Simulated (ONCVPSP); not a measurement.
# An ONCV potential for Es, from input to tests

Task: generate the file, and judge it by its errors in other configurations, its logarithmic derivatives, its ghosts and its cutoff.

Program: ONCVPSP 4.0.1. Reference atom: PW91, scalar-relativistic, spherical and spin-unpolarised. All values are calculated.

## (1) The design

The settings as typed:

```json
{
 "element": "einsteinium (Es, Z = 99)",
 "type": "optimised norm-conserving Vanderbilt (ONCV)",
 "frozen core": "[Xe] 4f14 5d10",
 "valence charge": "21",
 "reference configuration": "5f10 6s2 6p6 6d1 7s2",
 "partial waves": "6s+7s: rc 1.80 bohr, ncon 4, nbas 8, qcut 6.5 1/bohr, 2 projectors; 6p: rc 2.75 bohr, ncon 3, nbas 7, qcut 4.4 1/bohr, 2 projectors, debl 2.9 Ha; 6d: rc 2.70 bohr, ncon 4, nbas 7, qcut 3.6 1/bohr, 2 projectors, debl 1.4 Ha; 5f: rc 1.00 bohr, ncon 4, nbas 7, qcut 11.2 1/bohr, 2 projectors, debl 0.5 Ha",
 "local potential": "polynomial inside 0.85 bohr (lpopt 5, dvloc0 4 Ha)",
 "core correction": "Teter function, fcfact 3.75, rcfact 1.35"
}
```

The outer shells as boxes (Hund's rule for the drawing; the calculation is spin-unpolarised):

```
[Xe] core
4f [↑↓][↑↓][↑↓][↑↓][↑↓][↑↓][↑↓]
5d [↑↓][↑↓][↑↓][↑↓][↑↓]
5f [↑↓][↑↓][↑↓][↑ ][↑ ][↑ ][↑ ]
6s [↑↓]
6p [↑↓][↑↓][↑↓]
6d [↑ ][  ][  ][  ][  ]
7s [↑↓]
```

The nodes and maxima of the atom's own shells, from an earlier all-electron run, set the scale for the radii.

All-electron outer shells of the reference configuration (PW91, scalar-relativistic, ld1.x):

```tsv
shell	level (eV)	outermost node (bohr)	outermost maximum (bohr)
5d	-136.99	0.38	0.69
6s	-62.26	0.67	1.15
6p	-27.70	0.77	1.41
5f	-9.07	0.38	0.84
7s	-4.83	1.51	3.10
6d	-1.76	0.92	2.18
7p	-1.14	1.97	4.68
```

## (2) Generation

Es.dat

```
# ATOM AND REFERENCE CONFIGURATION
# atsym  z   nc   nv     iexc    psfile
  Es 99.00   13    5  -109134      upf
#
#   n    l    f
    1    0    2.00
    2    0    2.00
    2    1    6.00
    3    0    2.00
    3    1    6.00
    3    2   10.00
    4    0    2.00
    4    1    6.00
    4    2   10.00
    4    3   14.00
    5    0    2.00
    5    1    6.00
    5    2   10.00
    5    3   10.00
    6    0    2.00
    6    1    6.00
    6    2    1.00
    7    0    2.00
#
# PSEUDOPOTENTIAL AND OPTIMIZATION
# lmax
    3
#
#   l,   rc,      ep,       ncon, nbas, qcut
    0    1.80    0.00    4    8    6.50
    1    2.75    0.00    3    7    4.40
    2    2.70    0.00    4    7    3.60
    3    1.00    0.00    4    7   11.20
#
# LOCAL POTENTIAL
# lloc, lpopt,  rc(5),   dvloc0
    4    5    0.85    4.00
#
# VANDERBILT-KLEINMAN-BYLANDER PROJECTORs
# l, nproj, debl
    0    2    1.70
    1    2    2.90
    2    2    1.40
    3    2    0.50
#
# MODEL CORE CHARGE
# icmod, fcfact, rcfact
    3    3.75    1.35
#
# LOG DERIVATIVE ANALYSIS
# epsh1, epsh2, depsh
   -4.00    5.00    0.02
#
# OUTPUT GRID
# rlmax, drl
    6.00    0.01
#
# TEST CONFIGURATIONS
# ncnf
    4
# nvcnf
#   n    l    f
    5
    5    3   11.00
    6    0    2.00
    6    1    6.00
    6    2    0.00
    7    0    2.00
#
    5
    5    3   11.00
    6    0    2.00
    6    1    6.00
    6    2    0.00
    7    0    1.00
#
    5
    5    3   11.00
    6    0    2.00
    6    1    6.00
    6    2    0.00
    7    0    0.00
#
    5
    5    3   11.00
    6    0    2.00
    6    1    5.00
    6    2    0.00
    7    0    2.00
#
```

Run with:

```
$ oncvpsp.x < Es.dat > Es.out
```

Output in Es.out (without the consistency checks and plot data):

```text
ONCVPSP  (Optimized Norm-Conservinng Vanderbilt PSeudopotential)
scalar-relativistic version 4.0.1

#   n    l    f        energy (Ha)
    1    0    2.00    -5.1225151E+03
    2    0    2.00    -9.8587153E+02
    2    1    6.00    -7.9410784E+02
    3    0    2.00    -2.5473991E+02
    3    1    6.00    -2.0247367E+02
    3    2   10.00    -1.6259778E+02
    4    0    2.00    -6.7723475E+01
    4    1    6.00    -5.0728893E+01
    4    2   10.00    -3.5542130E+01
    4    3   14.00    -2.0085765E+01
    5    0    2.00    -1.5639579E+01
    5    1    6.00    -1.0211359E+01
    5    2   10.00    -5.0343877E+00
    5    3   10.00    -3.3339955E-01
    6    0    2.00    -2.2881544E+00
    6    1    6.00    -1.0181043E+00
    6    2    1.00    -6.4527309E-02
    7    0    2.00    -1.7748764E-01

Reference configufation results
  iterations    31
  all-electron total energy (Ha)   -3.38333371D+04

Begin loop to  construct optimized pseudo wave functions
and semi-local pseudopoentials for all angular momenta

Calculating optimized projector #   1

 for l=   0

    Fraction of norm inside rc  0.904776
    Optimizing pswf for qcut=   6.50 a_B^-1,  ecut=  21.13 Ha
    Residual kinetic energy error=  1.64D-05 Ha

    Energy error per electron        Cutoff
         Ha          eV             Ha
         0.01000     0.27211       13.23
         0.00100     0.02721       16.43
         0.00010     0.00272       19.18
         0.00001     0.00027       26.09

Calculating optimized projector #   2

 for l=   0

    Fraction of norm inside rc  0.045444
    Optimizing pswf for qcut=   6.50 a_B^-1,  ecut=  21.13 Ha
    Residual kinetic energy error=  8.26D-06 Ha

    Energy error per electron        Cutoff
         Ha          eV             Ha
         0.01000     0.27211       10.54
         0.00100     0.02721       15.04
         0.00010     0.00272       18.28
         0.00001     0.00027       20.91

   Wellstate for l =  1  n =  9
     eigenvalue =   1.8819
     asymptotic potential =   2.3819
     half-point radius =  5.2939

Calculating optimized projector #   1

 for l=   1

    Fraction of norm inside rc  0.964692
    Optimizing pswf for qcut=   4.40 a_B^-1,  ecut=   9.67 Ha
    Residual kinetic energy error=  1.08D-06 Ha

    Energy error per electron        Cutoff
         Ha          eV             Ha
         0.01000     0.27211        5.04
         0.00100     0.02721        6.54
         0.00010     0.00272        7.80
         0.00001     0.00027        8.89

Calculating optimized projector #   2

 for l=   1

    Fraction of norm inside rc  0.170227
    Optimizing pswf for qcut=   4.40 a_B^-1,  ecut=   9.67 Ha
    Residual kinetic energy error=  8.09D-06 Ha

    Energy error per electron        Cutoff
         Ha          eV             Ha
         0.01000     0.27211        5.13
         0.00100     0.02721        6.65
         0.00010     0.00272        8.30
         0.00001     0.00027        9.91

   Wellstate for l =  2  n =  8
     eigenvalue =   1.3355
     asymptotic potential =   1.8355
     half-point radius =  5.3786

Calculating optimized projector #   1

 for l=   2

    Fraction of norm inside rc  0.450777
    Optimizing pswf for qcut=   3.59 a_B^-1,  ecut=   6.46 Ha
    Residual kinetic energy error=  4.81D-04 Ha

    Energy error per electron        Cutoff
         Ha          eV             Ha
         0.01000     0.27211        4.33
         0.00100     0.02721        5.95
         0.00010     0.00272       11.32
         0.00001     0.00027       21.85

Calculating optimized projector #   2

 for l=   2

    Fraction of norm inside rc  0.150328
    Optimizing pswf for qcut=   3.59 a_B^-1,  ecut=   6.46 Ha
    Residual kinetic energy error=  2.62D-03 Ha

    Energy error per electron        Cutoff
         Ha          eV             Ha
         0.01000     0.27211        5.34
         0.00100     0.02721        7.14
         0.00010     0.00272       11.96
         0.00001     0.00027       20.68

   Wellstate for l =  3  n =  6
     eigenvalue =   0.1666
     asymptotic potential =   0.6666
     half-point radius = 14.5673

Calculating optimized projector #   1

 for l=   3

    Fraction of norm inside rc  0.490621
    Optimizing pswf for qcut=  11.21 a_B^-1,  ecut=  62.83 Ha
    Residual kinetic energy error=  1.10D-02 Ha

    Energy error per electron        Cutoff
         Ha          eV             Ha
         0.01000     0.27211       63.81
         0.00100     0.02721      171.39
         0.00010     0.00272      205.32
         0.00001     0.00027      272.76

Calculating optimized projector #   2

 for l=   3

    Fraction of norm inside rc  0.002025
    Optimizing pswf for qcut=  11.21 a_B^-1,  ecut=  62.83 Ha
    Residual kinetic energy error=  4.73D-05 Ha

    Energy error per electron        Cutoff
         Ha          eV             Ha
         0.01000     0.27211       21.39
         0.00100     0.02721       42.41
         0.00010     0.00272       58.32
         0.00001     0.00027       77.06

Construct Vanderbilt / Kleinmman-Bylander projectors

B matrix Hermiticity error, ll=   0
   1   2    2.6343E-04

  Orthonormal projector coefficients  1.9728E+01  1.9419E+00

B matrix Hermiticity error, ll=   1
   1   2    2.9818E-04

  Orthonormal projector coefficients  1.5674E+01  1.0881E+00

B matrix Hermiticity error, ll=   2
   1   2   -8.1846E-05

  Orthonormal projector coefficients  9.4929E+00  7.5564E-01

B matrix Hermiticity error, ll=   3
   1   2    1.8138E-05

  Orthonormal projector coefficients -1.4428E+02  1.1522E+01

Model core correction analysis
  based on d2Exc/dn_idn_j

d2excae - all-electron derivatives

   -1.590325D-02   -1.469346D-02   -1.060743D-02   -3.145223D-03
   -1.656207D-03
   -1.469334D-02   -2.154817D-02   -1.699091D-02   -3.947355D-03
   -1.308897D-03
   -1.060728D-02   -1.699085D-02   -1.945993D-02   -8.467217D-03
   -3.382993D-03
   -3.145116D-03   -3.947306D-03   -8.467095D-03   -1.621527D-02
   -1.779924D-02
   -1.656005D-03   -1.308787D-03   -3.382449D-03   -1.779537D-02
   -2.404428D-02

d2excps - pseudofunction derivatives with no core correction

   -2.833864D-02   -2.188125D-02   -1.537788D-02   -3.557108D-03
   -2.250855D-03
   -2.188121D-02   -2.461514D-02   -1.891292D-02   -4.558534D-03
   -1.509786D-03
   -1.537787D-02   -1.891300D-02   -1.903861D-02   -8.547403D-03
   -3.603916D-03
   -3.557005D-03   -4.558506D-03   -8.547275D-03   -1.635014D-02
   -1.784562D-02
   -2.250677D-03   -1.509686D-03   -3.603371D-03   -1.784176D-02
   -2.407499D-02

rms 2nd derivative error    3.591463E-03

rmatch, rhocmatch    0.9376   17.1076

Teter function model core charge with specified parameters

d2excps - pseudofunction derivatives with core correction

   -1.975009D-02   -1.722517D-02   -1.278585D-02   -3.403186D-03
   -1.857884D-03
   -1.722510D-02   -2.088749D-02   -1.680498D-02   -4.380820D-03
   -1.259493D-03
   -1.278577D-02   -1.680496D-02   -1.779310D-02   -8.422979D-03
   -3.472444D-03
   -3.403079D-03   -4.380779D-03   -8.422839D-03   -1.632715D-02
   -1.783674D-02
   -1.857686D-03   -1.259380D-03   -3.471899D-03   -1.783288D-02
   -2.405136D-02

rms 2nd derivative error    1.280986E-03

Pseudoatom total energy -144.925281

Diagnostic tests using Vanderbilt-Kleinman-Bylander pseudopotentials
  1 or more projectors used as specified by nproj input data

   l    rcore       rmatch      e in        delta e   norm test  slope test

   0   1.8105795   1.8655526  -2.2881544   0.0000002   1.0001947   1.0001941
   0   1.8105795   1.8655526  -0.1774876   0.0000038   1.0000506   1.0000431

   1   2.7521762   2.8357383  -1.0181043  -0.0000015   1.0000951   1.0000908
   1   2.7521762   2.8357383   1.8818957   0.0000250   1.0001558   1.0001558

   2   2.7032256   2.7853014  -0.0645273  -0.0000028   0.9999888   0.9999319
   2   2.7032256   2.7853014   1.3354727   0.0000161   1.0001368   1.0001368

   3   1.0014229   1.0318282  -0.3333995  -0.0000059   1.0002880   0.9999869
   3   1.0014229   1.0318282   0.1666005  -0.0001953   1.0006008   1.0006008

 Testing for bound ghosts
   n   l    E NL Schr. Eq   E Basis Diag.   E Cutoff

       0                      -22.472213     80.54  WARNING - GHOST(-)
   1   0       -2.288154       -2.288145     80.54
   2   0       -0.177484       -0.117236     80.54

       1                       -6.196800     29.69  WARNING - GHOST(-)
   2   1       -1.018106       -1.018075     29.69

   3   2       -0.064530       -0.060545     35.23

   4   3       -0.333405       -0.315666    294.57

 Testing for highly-localized positive-energy ghosts
       l    <radius>/rc     E Basis Diag.   E Cutoff

       0        0.874376        7.564420     80.54  WARNING - GHOST(+)

       2        0.196333        0.133238     35.23  WARNING - GHOST(+)

       3        0.550093       13.409396    294.57  WARNING - GHOST(+)

Test configuration 0

   n   l     f        eae           eps        diff
   1   0  2.0000-5122.51506086
   2   0  2.0000 -985.87152597
   2   1  6.0000 -794.10783879
   3   0  2.0000 -254.73990621
   3   1  6.0000 -202.47367442
   3   2 10.0000 -162.59778359
   4   0  2.0000  -67.72347471
   4   1  6.0000  -50.72889338
   4   2 10.0000  -35.54213042
   4   3 14.0000  -20.08576524
   5   0  2.0000  -15.63957893
   5   1  6.0000  -10.21135928
   5   2 10.0000   -5.03438768
   5   3 10.0000   -0.33339955   -0.33340541   -5.86D-06
   6   0  2.0000   -2.28815442   -2.28815425    1.69D-07
   6   1  6.0000   -1.01810429   -1.01810579   -1.50D-06
   6   2  1.0000   -0.06452731   -0.06453006   -2.75D-06
   7   0  2.0000   -0.17748764   -0.17748381    3.83D-06

    Total energies and differences
      AE_ref= -3.38333371D+04  AE_tst= -3.38333371D+04  dif=  0.00D+00
      PS_ref= -1.44925281D+02  PS_tst= -1.44925281D+02  dif=  8.53D-14
      PSP excitation error= -8.53D-14

Test configuration 1

   n   l     f        eae           eps        diff
   1   0  2.0000-5122.31799105
   2   0  2.0000 -985.66603812
   2   1  6.0000 -793.90273567
   3   0  2.0000 -254.52373672
   3   1  6.0000 -202.25744699
   3   2 10.0000 -162.38200550
   4   0  2.0000  -67.50855725
   4   1  6.0000  -50.51433935
   4   2 10.0000  -35.32758235
   4   3 14.0000  -19.87007575
   5   0  2.0000  -15.42720693
   5   1  6.0000  -10.00271194
   5   2 10.0000   -4.83334213
   5   3 11.0000   -0.16804200   -0.16854098   -4.99D-04
   6   0  2.0000   -2.13981030   -2.14041374   -6.03D-04
   6   1  6.0000   -0.90335320   -0.90111696    2.24D-03
   7   0  2.0000   -0.14896681   -0.14901138   -4.46D-05

    Total energies and differences
      AE_ref= -3.38333371D+04  AE_tst= -3.38335455D+04  dif= -2.08D-01
      PS_ref= -1.44925281D+02  PS_tst= -1.45131293D+02  dif= -2.06D-01
      PSP excitation error= -2.39D-03

Test configuration 2

   n   l     f        eae           eps        diff
   1   0  2.0000-5122.56603524
   2   0  2.0000 -985.91315047
   2   1  6.0000 -794.14985971
   3   0  2.0000 -254.77003683
   3   1  6.0000 -202.50374095
   3   2 10.0000 -162.62832037
   4   0  2.0000  -67.75497959
   4   1  6.0000  -50.76078135
   4   2 10.0000  -35.57401622
   4   3 14.0000  -20.11642349
   5   0  2.0000  -15.67374362
   5   1  6.0000  -10.24945716
   5   2 10.0000   -5.08046034
   5   3 11.0000   -0.41577446   -0.41630751   -5.33D-04
   6   0  2.0000   -2.38929280   -2.38993396   -6.41D-04
   6   1  6.0000   -1.15230846   -1.14993791    2.37D-03
   7   0  1.0000   -0.34867720   -0.34878756   -1.10D-04

    Total energies and differences
      AE_ref= -3.38333371D+04  AE_tst= -3.38332991D+04  dif=  3.80D-02
      PS_ref= -1.44925281D+02  PS_tst= -1.44884597D+02  dif=  4.07D-02
      PSP excitation error= -2.66D-03

Test configuration 3

   n   l     f        eae           eps        diff
   1   0  2.0000-5122.85379106
   2   0  2.0000 -986.19943469
   2   1  6.0000 -794.43615474
   3   0  2.0000 -255.05508115
   3   1  6.0000 -202.78877396
   3   2 10.0000 -162.91338533
   4   0  2.0000  -68.04019330
   4   1  6.0000  -51.04601862
   4   2 10.0000  -35.85923779
   4   3 14.0000  -20.40151611
   5   0  2.0000  -15.95906133
   5   1  6.0000  -10.53504930
   5   2 10.0000   -5.36652675
   5   3 11.0000   -0.70198145   -0.70244646   -4.65D-04
   6   0  2.0000   -2.67792965   -2.67852853   -5.99D-04
   6   1  6.0000   -1.43833029   -1.43568858    2.64D-03

    Total energies and differences
      AE_ref= -3.38333371D+04  AE_tst= -3.38328386D+04  dif=  4.98D-01
      PS_ref= -1.44925281D+02  PS_tst= -1.44423693D+02  dif=  5.02D-01
      PSP excitation error= -3.13D-03

Test configuration 4

psatom: WARNING lschvkbb convergence error n,l,iter=   3   2  41
ea(ii),et,emin,emax -2.423710E-01 -2.480591E-01 -2.480591E-01 -2.480591E-01
run_config: WARNING for fully non-local PS atom, stg. 1
 WARNING no output for configuration 5
```

It took 6.2 s on 1 thread, shared host.

All-electron and pseudo partial waves u(r) = r·R(r), from the program's wave files:

| r (bohr) | 6s AE | 6s PS | 5f AE | 5f PS |
| --- | --- | --- | --- | --- |
| 0.138 | -0.0587 | 0.0318 | -0.4096 | 0.0074 |
| 0.275 | 0.2532 | 0.0990 | -0.4190 | 0.1040 |
| 0.413 | -0.5128 | 0.2230 | 0.1642 | 0.3812 |
| 0.550 | -0.4834 | 0.3990 | 0.6762 | 0.7417 |
| 0.688 | 0.0636 | 0.6045 | 0.9494 | 0.9967 |
| 0.825 | 0.6014 | 0.7986 | 1.0285 | 1.0429 |
| 0.963 | 0.9389 | 0.9468 | 0.9975 | 0.9972 |
| 1.100 | 1.0721 | 1.0227 | 0.9154 | 0.9151 |
| 1.238 | 1.0639 | 1.0215 | 0.8145 | 0.8143 |
| 1.375 | 0.9752 | 0.9546 | 0.7132 | 0.7130 |
| 1.513 | 0.8489 | 0.8432 | 0.6179 | 0.6177 |
| 1.650 | 0.7148 | 0.7142 | 0.5331 | 0.5329 |
| 1.788 | 0.5867 | 0.5866 | 0.4581 | 0.4580 |
| 1.925 | 0.4737 | 0.4736 | 0.3938 | 0.3936 |
| 2.062 | 0.3773 | 0.3773 | 0.3385 | 0.3384 |
| 2.200 | 0.2970 | 0.2969 | 0.2909 | 0.2908 |
| 2.338 | 0.2319 | 0.2318 | 0.2503 | 0.2502 |
| 2.475 | 0.1802 | 0.1801 | 0.2160 | 0.2159 |
| 2.613 | 0.1391 | 0.1390 | 0.1865 | 0.1864 |
| 2.750 | 0.1071 | 0.1070 | 0.1615 | 0.1615 |
| 2.888 | 0.0820 | 0.0820 | 0.1400 | 0.1400 |
| 3.025 | 0.0628 | 0.0628 | 0.1217 | 0.1217 |
| 3.162 | 0.0479 | 0.0479 | 0.1060 | 0.1060 |
| 3.300 | 0.0365 | 0.0364 | 0.0924 | 0.0924 |
| 3.438 | 0.0277 | 0.0277 | 0.0806 | 0.0806 |
| 3.575 | 0.0210 | 0.0210 | 0.0706 | 0.0705 |

Densities times 4π (e/bohr³); a dash where the program caps the true core:

| r (bohr) | pseudo valence | true core | model core |
| --- | --- | --- | --- |
| 0.138 | 0.3024 | – | 61.78 |
| 0.413 | 10.42 | – | 45.66 |
| 0.688 | 25.26 | 77.79 | 24.49 |
| 0.963 | 15.98 | 14.4 | 9.109 |
| 1.238 | 8.594 | 2.026 | 2.134 |
| 1.513 | 4.325 | 0.2717 | 0.2468 |
| 1.788 | 2.111 | 0.03675 | 0.004615 |
| 2.062 | 1.039 | 0.005105 | 0.001271 |
| 2.338 | 0.5343 | 0.0007122 | 0.0003448 |
| 2.613 | 0.302 | 0.0001019 | 2.154e-05 |
| 2.888 | 0.1888 | 1.481e-05 | 4.317e-05 |
| 3.162 | 0.1275 | 2.239e-06 | 2.043e-08 |
| 3.438 | 0.08986 | 3e-07 | 6.361e-06 |

## (3) The configuration tests of the same run

1 test gave no usable energy difference (5f11 6s2 6p5 6d0 7s2).

The tests as a table, with energies relative to 5f10 6s2 6p6 6d1 7s2.

| valence configuration | charge | ΔE all-electron (eV) | error AE − PS (meV) |
| --- | --- | --- | --- |
| 5f11 6s2 6p6 6d0 7s2 | 0 | -5.671 | -65 |
| 5f11 6s2 6p6 6d0 7s1 | +1 | 1.035 | -72 |
| 5f11 6s2 6p6 6d0 7s0 | +2 | 13.564 | -85 |

## (4) Does it scatter like the atom?

Taken from the files of the generation run. The phase is arctan(r·R′/R) of the radial function R, unwrapped, with energies in Ha. A pole is an energy at which the radial function vanishes at the test radius. The pseudo phase is shifted by a multiple of π to meet the all-electron one at the reference energy. Levels narrower than the energy grid can be missing from the poles. The last column is the largest difference on the grid between −0.5 and +0.5 Ha.

| channel | radius (bohr) | reference (Ha) | poles AE | poles PS | window around the reference with phases within 0.05 rad (Ha) | largest difference near zero (rad) |
| --- | --- | --- | --- | --- | --- | --- |
| s | 1.83 | -0.18 | -1.65 | -1.65 | the whole range | 0.000 |
| p | 2.79 | -1.02 | -0.91, 2.37 | -0.91, 2.37 | below 3.7 | 0.020 |
| d | 2.74 | -0.06 | 0.54, 4.11 | 0.54, 4.09 | the whole range | 0.000 |
| f | 1.01 | -0.33 | 4.53 | 4.52 | the whole range | 0.000 |

Phases (rad) along the scan:

| E (Ha) | p AE | p PS | s AE | s PS |
| --- | --- | --- | --- | --- |
| -3.98 | 1.415 | 1.415 | 1.129 | 1.129 |
| -3.50 | 1.401 | 1.401 | 0.931 | 0.931 |
| -3.02 | 1.382 | 1.382 | 0.226 | 0.226 |
| -2.54 | 1.354 | 1.354 | -1.056 | -1.056 |
| -2.06 | 1.309 | 1.308 | -1.441 | -1.441 |
| -1.58 | 1.197 | 1.197 | -1.586 | -1.586 |
| -1.10 | -0.859 | -0.860 | -1.672 | -1.672 |
| -0.62 | -1.774 | -1.775 | -1.744 | -1.744 |
| -0.14 | -2.022 | -2.026 | -1.818 | -1.818 |
| 0.34 | -2.837 | -2.857 | -1.914 | -1.914 |
| 0.82 | -4.190 | -4.196 | -2.064 | -2.064 |
| 1.30 | -4.511 | -4.512 | -2.352 | -2.354 |
| 1.78 | -4.629 | -4.629 | -2.977 | -2.986 |
| 2.26 | -4.699 | -4.699 | -3.758 | -3.771 |
| 2.74 | -4.755 | -4.757 | -4.171 | -4.181 |
| 3.22 | -4.819 | -4.828 | -4.362 | -4.372 |
| 3.70 | -4.924 | -4.978 | -4.468 | -4.477 |
| 4.18 | -5.270 | -6.189 | -4.535 | -4.545 |
| 4.66 | -7.096 | -7.601 | -4.582 | -4.593 |

## (5) Convergence and ghost test

From the same output: the cutoffs (Ha) at which the residual kinetic energy of the hardest occupied pseudo-wave falls to 1 and 0.1 mHa per electron are 171 Ha and 205 Ha.

The program's own ghost test: GHOST(-) flagged for s at -611.5 eV, p at -168.6 eV; GHOST(+) flagged for s at 205.8 eV, d at 3.6 eV, f at 364.9 eV.

Cutoff (Ha) at which the first wave of each channel reaches a given error (Ha per electron):

| error | s | p | d | f |
| --- | --- | --- | --- | --- |
| 1.0e-02 | 13.2 | 5.0 | 4.3 | 63.8 |
| 3.2e-03 | 15.1 | 5.9 | 5.1 | 102.5 |
| 1.0e-03 | 16.4 | 6.5 | 5.9 | 171.4 |
| 3.2e-04 | 17.9 | 7.2 | 7.2 | 191.3 |
| 1.0e-04 | 19.2 | 7.8 | 11.3 | 205.3 |
| 3.2e-05 | 20.4 | 8.4 | 19.1 | 219.7 |
| 1.0e-05 | 26.1 | 8.9 | 21.8 | 272.8 |

## (6) Summary of results

| quantity | value |
| --- | --- |
| cutoffs for 1 and 0.1 mHa per electron, occupied waves | 171 Ha and 205 Ha |
| bound ghosts | s at -611.50 eV, p at -168.62 eV |
| GHOST(+) flags | s at 206 eV, d at 4 eV, f at 365 eV |
| largest test error (AE − PS) | -85 meV, for 5f11 6s2 6p6 6d0 7s0 (1 test unsolved) |
| largest phase difference near zero energy, channels read | 0.020 rad |
| rms error of d²Exc/dn², without and with the model core | 3.59 and 1.28 mHa |

In words: A bound ghost (s, p) makes it unfit for use: electrons can fall into a state that the atom doesn't have. The worst unpolarised test, 5f11 6s2 6p6 6d0 7s0, is off by 85 meV on 13.6 eV; by total energies transferability rates as fair where solved. Of the tests 1 gave no usable energy difference, which is a warning in itself. It counts as very hard, with 171 Ha needed at the looser tolerance. At the looser tolerance the 5f wave is the slowest; 6s needs 16 Ha. Near zero energy the phases of the channels with partial waves agree within 0.020 rad. The program also flags highly localised states, GHOST(+) (s, d, f). These are tests on the free atom; a crystal test is still owed.
